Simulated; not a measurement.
# An O vacancy in zincblende ZnO, 63 atoms, charge +2

Aim: the barrier for an atom's jump, from a relaxed start and a climbing-image band; single points by other levels frame it (PBEsol and HSE06).

Method: density functional theory, PAW datasets, plane waves.

**1. Starting point**

63 atoms (32 Zn, 31 O); a = 9.097 Å, b = 9.097 Å, c = 9.097 Å, α = 90.00°, β = 90.00°, γ = 90.00°. All atoms were shaken off their sites by about 0.02 Å along each axis. Defect site 1: (0.625, 0.625, 0.625).

The runs, in order: (2) PBEsol relaxation at the single k point (¼, ¼, ¼), on 1 × NVIDIA GB200 with 8 threads of Arm Neoverse-V2; (3) HSE06 single point at the single k point (¼, ¼, ¼), on 1 × NVIDIA GB200 with 8 threads of Arm Neoverse-V2; (4) PBEsol band at the single k point (¼, ¼, ¼), on 1 × NVIDIA GB200 with 8 threads of Arm Neoverse-V2; (5) HSE06 single point at the single k point (¼, ¼, ¼), on 1 × NVIDIA GB200 with 8 threads of Arm Neoverse-V2.

**2. Relaxing the atoms with PBEsol**

Input file in.yaml:

```yaml
crystal:
  lattice:
    - [9.097311, 0.000000, 0.000000]
    - [0.000000, 9.097311, 0.000000]
    - [0.000000, 0.000000, 9.097311]
  atoms:
    - { symbol: Zn, position: [0.004510, 0.002216, 0.001125] }
    - { symbol: Zn, position: [0.995467, 0.995969, 0.505168] }
    - { symbol: Zn, position: [0.003484, 0.499433, 0.999293] }
    - { symbol: Zn, position: [0.998189, 0.499944, 0.497499] }
    - { symbol: Zn, position: [0.500515, 0.000733, 0.003856] }
    - { symbol: Zn, position: [0.495856, 0.003243, 0.499447] }
    - { symbol: Zn, position: [0.499768, 0.501276, 0.001259] }
    - { symbol: Zn, position: [0.503089, 0.499846, 0.500128] }
    - { symbol: Zn, position: [0.253449, 0.249385, 0.003574] }
    - { symbol: Zn, position: [0.255234, 0.251337, 0.497611] }
    - { symbol: Zn, position: [0.251070, 0.748121, 0.999601] }
    - { symbol: Zn, position: [0.247420, 0.751812, 0.499425] }
    - { symbol: Zn, position: [0.751172, 0.252934, 0.998926] }
    - { symbol: Zn, position: [0.753291, 0.249056, 0.500446] }
    - { symbol: Zn, position: [0.751981, 0.745663, 0.999208] }
    - { symbol: Zn, position: [0.753330, 0.753373, 0.497002] }
    - { symbol: Zn, position: [0.249799, 0.004493, 0.253845] }
    - { symbol: Zn, position: [0.254400, 0.004101, 0.752776] }
    - { symbol: Zn, position: [0.247813, 0.500511, 0.251677] }
    - { symbol: Zn, position: [0.250176, 0.503418, 0.747190] }
    - { symbol: Zn, position: [0.750512, 0.999829, 0.250737] }
    - { symbol: Zn, position: [0.749790, 0.999560, 0.751605] }
    - { symbol: Zn, position: [0.747057, 0.501071, 0.248750] }
    - { symbol: Zn, position: [0.748700, 0.502521, 0.752926] }
    - { symbol: Zn, position: [0.996073, 0.248287, 0.250632] }
    - { symbol: Zn, position: [0.999212, 0.249334, 0.752957] }
    - { symbol: Zn, position: [0.002064, 0.748677, 0.252412] }
    - { symbol: Zn, position: [0.998706, 0.750282, 0.751075] }
    - { symbol: Zn, position: [0.496477, 0.249658, 0.248778] }
    - { symbol: Zn, position: [0.497905, 0.250157, 0.748516] }
    - { symbol: Zn, position: [0.496929, 0.749910, 0.250051] }
    - { symbol: Zn, position: [0.501005, 0.745867, 0.749861] }
    - { symbol: O, position: [0.126938, 0.124198, 0.126035] }
    - { symbol: O, position: [0.125651, 0.124897, 0.625592] }
    - { symbol: O, position: [0.124842, 0.629110, 0.124031] }
    - { symbol: O, position: [0.121295, 0.625125, 0.625716] }
    - { symbol: O, position: [0.625026, 0.125880, 0.121426] }
    - { symbol: O, position: [0.629257, 0.123986, 0.623448] }
    - { symbol: O, position: [0.617847, 0.623600, 0.125839] }
    - { symbol: O, position: [0.375822, 0.373026, 0.127424] }
    - { symbol: O, position: [0.374432, 0.374844, 0.622709] }
    - { symbol: O, position: [0.374071, 0.872292, 0.124596] }
    - { symbol: O, position: [0.374897, 0.878973, 0.621874] }
    - { symbol: O, position: [0.875515, 0.375555, 0.127050] }
    - { symbol: O, position: [0.875441, 0.375679, 0.626191] }
    - { symbol: O, position: [0.874760, 0.873950, 0.121694] }
    - { symbol: O, position: [0.874736, 0.874544, 0.624484] }
    - { symbol: O, position: [0.378810, 0.122098, 0.374531] }
    - { symbol: O, position: [0.376906, 0.125863, 0.875733] }
    - { symbol: O, position: [0.375947, 0.623720, 0.376134] }
    - { symbol: O, position: [0.373855, 0.623566, 0.874122] }
    - { symbol: O, position: [0.874823, 0.126546, 0.373173] }
    - { symbol: O, position: [0.869512, 0.121987, 0.872831] }
    - { symbol: O, position: [0.874878, 0.623788, 0.373155] }
    - { symbol: O, position: [0.873411, 0.626151, 0.870980] }
    - { symbol: O, position: [0.123820, 0.376081, 0.376764] }
    - { symbol: O, position: [0.123217, 0.373543, 0.874949] }
    - { symbol: O, position: [0.122283, 0.877220, 0.373826] }
    - { symbol: O, position: [0.121476, 0.875478, 0.878929] }
    - { symbol: O, position: [0.626161, 0.375900, 0.374363] }
    - { symbol: O, position: [0.625489, 0.373249, 0.874001] }
    - { symbol: O, position: [0.622438, 0.870910, 0.372619] }
    - { symbol: O, position: [0.625962, 0.875543, 0.872862] }
  symmetry: { detect: false }
kpoints:
  mp_grid: { grid: [1, 1, 1], shift: [0.25, 0.25, 0.25] }
hamiltonian:
  xc: pbesol
total_charge: 2
scf:
  occupations: { method: fermi_dirac, width: 0.01 }
relax:
  f_tol: 0.03
  max_steps: 80
  escape_saddle: false
  adjacent_minimum: "off"
output:
  forces: true
  eigenvalues: true
  populations: true
  charged_corrections: { epsilon: 8.5 }
```

Command:

```
dft run in.yaml --threads 8 --pin off --max-ram 118750MiB --runs-dir r --events-out ev --progress --plain --backend cuda --devices 0, --max-vram 170GiB
```

Only the run's report was kept, not its log:

| item | value |
| --- | --- |
| plane waves | 14771 |
| k points | 1 |
| bands | 347 |
| electrons | 568 |
| SCF iterations of the last step | 8 |
| free energy (eV) | -122401.7078 |
| E at zero smearing (eV) | -122401.7078 |
| Fermi energy (eV) | 7.860 |
| largest force (eV/Å) | 0.002 on atom 8 |
| monopole term (eV) | 1.057 |

It took 4.8 s on 1 × NVIDIA GB200 with 8 threads of Arm Neoverse-V2, shared host; peak host memory 1.8 GiB.

Step by step:

| accepted step | energy change (eV) | largest force component (eV/Å) | SCF cycles |
| --- | --- | --- | --- |
| 1 | 0.000 | 1.144 | 9 |
| 2 | -0.742 | 0.883 | 7 |
| 3 | -1.536 | 0.231 | 8 |
| 4 | -1.679 | 0.041 | 8 |
| 5 | -1.680 | 0.049 | 8 |
| 6 | -1.683 | 0.002 | 8 |

Largest shifts, less the median shift:

| atom | shift (Å) | dx | dy | dz |
| --- | --- | --- | --- | --- |
| Zn32 | 0.471 | -0.264 | 0.295 | 0.255 |
| Zn8 | 0.452 | -0.282 | -0.247 | -0.253 |
| Zn24 | 0.441 | 0.263 | -0.272 | 0.227 |
| Zn16 | 0.389 | 0.221 | 0.227 | -0.225 |
| Zn2 | 0.112 | 0.066 | 0.067 | -0.060 |
| Zn10 | 0.084 | -0.076 | -0.034 | 0.010 |
| Zn18 | 0.070 | -0.069 | -0.006 | -0.013 |
| O39 | 0.066 | 0.063 | 0.017 | -0.007 |

The shell about the vacant site (Å):

| atom | before (Å) | after (Å) | own shift (Å) |
| --- | --- | --- | --- |
| Zn24 | 1.965 | 2.407 | 0.443 |
| Zn8 | 1.954 | 2.407 | 0.454 |
| Zn16 | 2.021 | 2.408 | 0.387 |
| Zn32 | 1.942 | 2.410 | 0.468 |
| O45 | 3.215 | 3.223 | 0.031 |
| O54 | 3.228 | 3.224 | 0.013 |
| O55 | 3.180 | 3.224 | 0.047 |
| O61 | 3.221 | 3.224 | 0.029 |

Spacing of the frontier levels at the single k point (¼, ¼, ¼): 1.69 eV (7.012 to 8.701 eV).

**3. HSE06 on the final geometry**

Input file in.yaml:

```yaml
crystal:
  lattice:
    - [9.097311, 0.000000, 0.000000]
    - [0.000000, 9.097311, 0.000000]
    - [0.000000, 0.000000, 9.097311]
  atoms:
    - { symbol: Zn, position: [0.000410, 0.000629, 0.000561] }
    - { symbol: Zn, position: [0.002752, 0.002997, 0.498516] }
    - { symbol: Zn, position: [0.002749, 0.498592, 0.002921] }
    - { symbol: Zn, position: [0.002365, 0.499972, 0.499885] }
    - { symbol: Zn, position: [0.498345, 0.003007, 0.002940] }
    - { symbol: Zn, position: [0.499740, 0.002605, 0.499885] }
    - { symbol: Zn, position: [0.499731, 0.499968, 0.002521] }
    - { symbol: Zn, position: [0.472076, 0.472340, 0.472271] }
    - { symbol: Zn, position: [0.249426, 0.249664, 0.000544] }
    - { symbol: Zn, position: [0.246946, 0.247189, 0.498647] }
    - { symbol: Zn, position: [0.246915, 0.751411, 0.003019] }
    - { symbol: Zn, position: [0.247457, 0.750283, 0.499913] }
    - { symbol: Zn, position: [0.751179, 0.247152, 0.003011] }
    - { symbol: Zn, position: [0.750044, 0.247698, 0.499891] }
    - { symbol: Zn, position: [0.750086, 0.750326, 0.002526] }
    - { symbol: Zn, position: [0.777669, 0.777933, 0.472200] }
    - { symbol: Zn, position: [0.249430, 0.000623, 0.249599] }
    - { symbol: Zn, position: [0.246905, 0.003107, 0.751334] }
    - { symbol: Zn, position: [0.246939, 0.498729, 0.247105] }
    - { symbol: Zn, position: [0.247451, 0.499984, 0.750220] }
    - { symbol: Zn, position: [0.751174, 0.003095, 0.247051] }
    - { symbol: Zn, position: [0.750081, 0.002599, 0.750266] }
    - { symbol: Zn, position: [0.750048, 0.499990, 0.247628] }
    - { symbol: Zn, position: [0.777676, 0.472261, 0.777819] }
    - { symbol: Zn, position: [0.000376, 0.249657, 0.249586] }
    - { symbol: Zn, position: [0.002850, 0.247145, 0.751332] }
    - { symbol: Zn, position: [0.002857, 0.751419, 0.247079] }
    - { symbol: Zn, position: [0.002351, 0.750328, 0.750263] }
    - { symbol: Zn, position: [0.498495, 0.247212, 0.247117] }
    - { symbol: Zn, position: [0.499742, 0.247701, 0.750208] }
    - { symbol: Zn, position: [0.499739, 0.750273, 0.247629] }
    - { symbol: Zn, position: [0.472014, 0.777940, 0.777841] }
    - { symbol: O, position: [0.124798, 0.125032, 0.124963] }
    - { symbol: O, position: [0.124714, 0.124961, 0.624854] }
    - { symbol: O, position: [0.124709, 0.624938, 0.124876] }
    - { symbol: O, position: [0.124790, 0.625054, 0.624986] }
    - { symbol: O, position: [0.624693, 0.124974, 0.124884] }
    - { symbol: O, position: [0.624818, 0.125037, 0.624981] }
    - { symbol: O, position: [0.624812, 0.625050, 0.124960] }
    - { symbol: O, position: [0.374754, 0.375003, 0.125217] }
    - { symbol: O, position: [0.373993, 0.374242, 0.626755] }
    - { symbol: O, position: [0.374738, 0.874958, 0.124653] }
    - { symbol: O, position: [0.374117, 0.875690, 0.623109] }
    - { symbol: O, position: [0.874717, 0.374978, 0.124653] }
    - { symbol: O, position: [0.875445, 0.374352, 0.623109] }
    - { symbol: O, position: [0.874827, 0.875062, 0.125336] }
    - { symbol: O, position: [0.875524, 0.875773, 0.626877] }
    - { symbol: O, position: [0.374768, 0.125302, 0.374924] }
    - { symbol: O, position: [0.374738, 0.124722, 0.874886] }
    - { symbol: O, position: [0.373991, 0.626820, 0.374165] }
    - { symbol: O, position: [0.374130, 0.623196, 0.875595] }
    - { symbol: O, position: [0.874716, 0.124717, 0.374896] }
    - { symbol: O, position: [0.874830, 0.125411, 0.874994] }
    - { symbol: O, position: [0.875433, 0.623206, 0.374295] }
    - { symbol: O, position: [0.875508, 0.626940, 0.875684] }
    - { symbol: O, position: [0.125052, 0.374997, 0.374919] }
    - { symbol: O, position: [0.124471, 0.374973, 0.874890] }
    - { symbol: O, position: [0.124483, 0.874964, 0.374908] }
    - { symbol: O, position: [0.125184, 0.875062, 0.874983] }
    - { symbol: O, position: [0.626577, 0.374266, 0.374183] }
    - { symbol: O, position: [0.622959, 0.374361, 0.875600] }
    - { symbol: O, position: [0.622957, 0.875683, 0.374269] }
    - { symbol: O, position: [0.626700, 0.875770, 0.875701] }
  symmetry: { detect: false }
kpoints:
  mp_grid: { grid: [1, 1, 1], shift: [0.25, 0.25, 0.25] }
hamiltonian:
  xc: hse06
total_charge: 2
scf:
  occupations: { method: fermi_dirac, width: 0.01 }
output:
  forces: true
  eigenvalues: true
  populations: true
  charged_corrections: { epsilon: 8.5 }
  eigenstates: { kpoints: [[0.25, 0.25, 0.25]], e_range: [-6.0, 6.0], localisation: true }
```

Command:

```
dft run in.yaml --threads 8 --pin off --max-ram 118750MiB --runs-dir r --events-out ev --progress --plain --backend cuda --devices 0, --max-vram 170GiB
```

Only the run's report was kept, not its log:

| item | value |
| --- | --- |
| plane waves | 14771 |
| k points | 1 |
| bands | 347 |
| electrons | 568 |
| SCF iterations | 19 |
| outer exchange loops | 2 |
| free energy (eV) | -123821.2980 |
| E at zero smearing (eV) | -123821.2980 |
| Fermi energy (eV) | 7.539 |
| largest force (eV/Å) | 0.110 on atom 50 |
| monopole term (eV) | 1.057 |

It took 15 s on 1 × NVIDIA GB200 with 8 threads of Arm Neoverse-V2, shared host; peak host memory 3.1 GiB.

Spacing of the frontier levels at the single k point (¼, ¼, ¼): 3.31 eV (5.881 to 9.189 eV).

The states next to the gap (eigenstates.tsv), from the top filled level:

| level (eV) | spin | filling | atoms sharing it | main element | its share | largest atom |
| --- | --- | --- | --- | --- | --- | --- |
| -0.41 | both | 2.00 | 35.8 | O | 0.71 | – |
| -0.41 | both | 2.00 | 35.8 | O | 0.71 | – |
| -0.34 | both | 2.00 | 32.0 | O | 0.73 | – |
| -0.34 | both | 2.00 | 32.0 | O | 0.73 | – |
| -0.33 | both | 2.00 | 43.2 | O | 0.73 | – |
| 0.00 | both | 2.00 | 47.9 | O | 0.73 | – |
| 0.00 | both | 2.00 | 47.9 | O | 0.73 | – |
| 3.31 | both | 0.00 | 39.8 | Zn | 0.54 | – |

On these atoms HSE06 leaves forces up to 0.11 eV/Å (on O50), as they were relaxed at another level of theory (and may have been on other k points).

**4. Elastic band between the two sites**

in.yaml, as its differences from that of step 3:

```diff
@@ -73,3 +73,3 @@
 hamiltonian:
-  xc: hse06
+  xc: pbesol
 total_charge: 2
@@ -77,7 +77,70 @@
   occupations: { method: fermi_dirac, width: 0.01 }
-output:
-  forces: true
-  eigenvalues: true
-  populations: true
-  charged_corrections: { epsilon: 8.5 }
-  eigenstates: { kpoints: [[0.25, 0.25, 0.25]], e_range: [-6.0, 6.0], localisation: true }
+neb:
+  images: 5
+  f_tol: 0.06
+  max_iterations: 90
+  relax_end_points: true
+  final_atoms:
+    - { symbol: Zn, position: [0.000410, 0.000629, 0.000561] }
+    - { symbol: Zn, position: [0.002752, 0.002997, 0.498516] }
+    - { symbol: Zn, position: [0.002749, 0.498592, 0.002921] }
+    - { symbol: Zn, position: [0.002365, 0.499972, 0.499885] }
+    - { symbol: Zn, position: [0.498345, 0.003007, 0.002940] }
+    - { symbol: Zn, position: [0.499740, 0.002605, 0.499885] }
+    - { symbol: Zn, position: [0.499731, 0.499968, 0.002521] }
+    - { symbol: Zn, position: [0.472076, 0.472340, 0.472271] }
+    - { symbol: Zn, position: [0.249426, 0.249664, 0.000544] }
+    - { symbol: Zn, position: [0.246946, 0.247189, 0.498647] }
+    - { symbol: Zn, position: [0.246915, 0.751411, 0.003019] }
+    - { symbol: Zn, position: [0.247457, 0.750283, 0.499913] }
+    - { symbol: Zn, position: [0.751179, 0.247152, 0.003011] }
+    - { symbol: Zn, position: [0.750044, 0.247698, 0.499891] }
+    - { symbol: Zn, position: [0.750086, 0.750326, 0.002526] }
+    - { symbol: Zn, position: [0.777669, 0.777933, 0.472200] }
+    - { symbol: Zn, position: [0.249430, 0.000623, 0.249599] }
+    - { symbol: Zn, position: [0.246905, 0.003107, 0.751334] }
+    - { symbol: Zn, position: [0.246939, 0.498729, 0.247105] }
+    - { symbol: Zn, position: [0.247451, 0.499984, 0.750220] }
+    - { symbol: Zn, position: [0.751174, 0.003095, 0.247051] }
+    - { symbol: Zn, position: [0.750081, 0.002599, 0.750266] }
+    - { symbol: Zn, position: [0.750048, 0.499990, 0.247628] }
+    - { symbol: Zn, position: [0.777676, 0.472261, 0.777819] }
+    - { symbol: Zn, position: [0.000376, 0.249657, 0.249586] }
+    - { symbol: Zn, position: [0.002850, 0.247145, 0.751332] }
+    - { symbol: Zn, position: [0.002857, 0.751419, 0.247079] }
+    - { symbol: Zn, position: [0.002351, 0.750328, 0.750263] }
+    - { symbol: Zn, position: [0.498495, 0.247212, 0.247117] }
+    - { symbol: Zn, position: [0.499742, 0.247701, 0.750208] }
+    - { symbol: Zn, position: [0.499739, 0.750273, 0.247629] }
+    - { symbol: Zn, position: [0.472014, 0.777940, 0.777841] }
+    - { symbol: O, position: [0.124798, 0.125032, 0.124963] }
+    - { symbol: O, position: [0.124714, 0.124961, 0.624854] }
+    - { symbol: O, position: [0.124709, 0.624938, 0.124876] }
+    - { symbol: O, position: [0.124790, 0.625054, 0.624986] }
+    - { symbol: O, position: [0.624693, 0.124974, 0.124884] }
+    - { symbol: O, position: [0.624818, 0.125037, 0.624981] }
+    - { symbol: O, position: [0.624812, 0.625050, 0.124960] }
+    - { symbol: O, position: [0.374754, 0.375003, 0.125217] }
+    - { symbol: O, position: [0.373993, 0.374242, 0.626755] }
+    - { symbol: O, position: [0.374738, 0.874958, 0.124653] }
+    - { symbol: O, position: [0.374117, 0.875690, 0.623109] }
+    - { symbol: O, position: [0.874717, 0.374978, 0.124653] }
+    - { symbol: O, position: [0.625000, 0.625000, 0.625000] }
+    - { symbol: O, position: [0.874827, 0.875062, 0.125336] }
+    - { symbol: O, position: [0.875524, 0.875773, 0.626877] }
+    - { symbol: O, position: [0.374768, 0.125302, 0.374924] }
+    - { symbol: O, position: [0.374738, 0.124722, 0.874886] }
+    - { symbol: O, position: [0.373991, 0.626820, 0.374165] }
+    - { symbol: O, position: [0.374130, 0.623196, 0.875595] }
+    - { symbol: O, position: [0.874716, 0.124717, 0.374896] }
+    - { symbol: O, position: [0.874830, 0.125411, 0.874994] }
+    - { symbol: O, position: [0.875433, 0.623206, 0.374295] }
+    - { symbol: O, position: [0.875508, 0.626940, 0.875684] }
+    - { symbol: O, position: [0.125052, 0.374997, 0.374919] }
+    - { symbol: O, position: [0.124471, 0.374973, 0.874890] }
+    - { symbol: O, position: [0.124483, 0.874964, 0.374908] }
+    - { symbol: O, position: [0.125184, 0.875062, 0.874983] }
+    - { symbol: O, position: [0.626577, 0.374266, 0.374183] }
+    - { symbol: O, position: [0.622959, 0.374361, 0.875600] }
+    - { symbol: O, position: [0.622957, 0.875683, 0.374269] }
+    - { symbol: O, position: [0.626700, 0.875770, 0.875701] }
```

Command:

```
dft run in.yaml --threads 8 --pin off --max-ram 118750MiB --runs-dir r --events-out ev --progress --plain --backend cuda --devices 0, --max-vram 170GiB
```

Only the run's report was kept, not its log:

| item | value |
| --- | --- |
| plane waves | 14771 |
| k points | 1 |
| bands | 347 |
| electrons | 568 |
| SCF iterations of the last step | 8 |
| free energy (eV) | -122400.4308 |
| E at zero smearing (eV) | -122400.4308 |
| Fermi energy (eV) | 7.805 |
| largest force (eV/Å) | 0.014 on atom 24 |

Wall time 28 s (1 × NVIDIA GB200 with 8 threads of Arm Neoverse-V2, shared host); peak host memory 2.3 GiB.

The converged band, image by image:

| image | path (Å) | energy (eV) | O45: x | y | z (Å) |
| --- | --- | --- | --- | --- | --- |
| 0 | 0.00 | 0.000 | 7.964 | 3.406 | 5.669 |
| 1 | 0.69 | 0.510 | 7.609 | 3.757 | 5.530 |
| 2 | 1.37 | 1.004 | 7.213 | 4.150 | 5.329 |
| 3 | 2.06 | 1.277 | 6.814 | 4.541 | 5.247 |
| 4 | 2.75 | 1.005 | 6.422 | 4.941 | 5.329 |
| 5 | 3.44 | 0.511 | 6.029 | 5.337 | 5.530 |
| 6 | 4.12 | 0.000 | 5.678 | 5.692 | 5.669 |

At the highest image the nearest atoms to O45 are Zn24 at 1.87 Å, Zn14 at 2.28 Å, Zn8 at 2.28 Å, Zn16 at 2.30 Å, Zn4 at 2.30 Å.

The barrier read from these images is 1.28 eV, at the single k point (¼, ¼, ¼) in a cell of 63 atoms.

(Continued in part 2 of 2.)
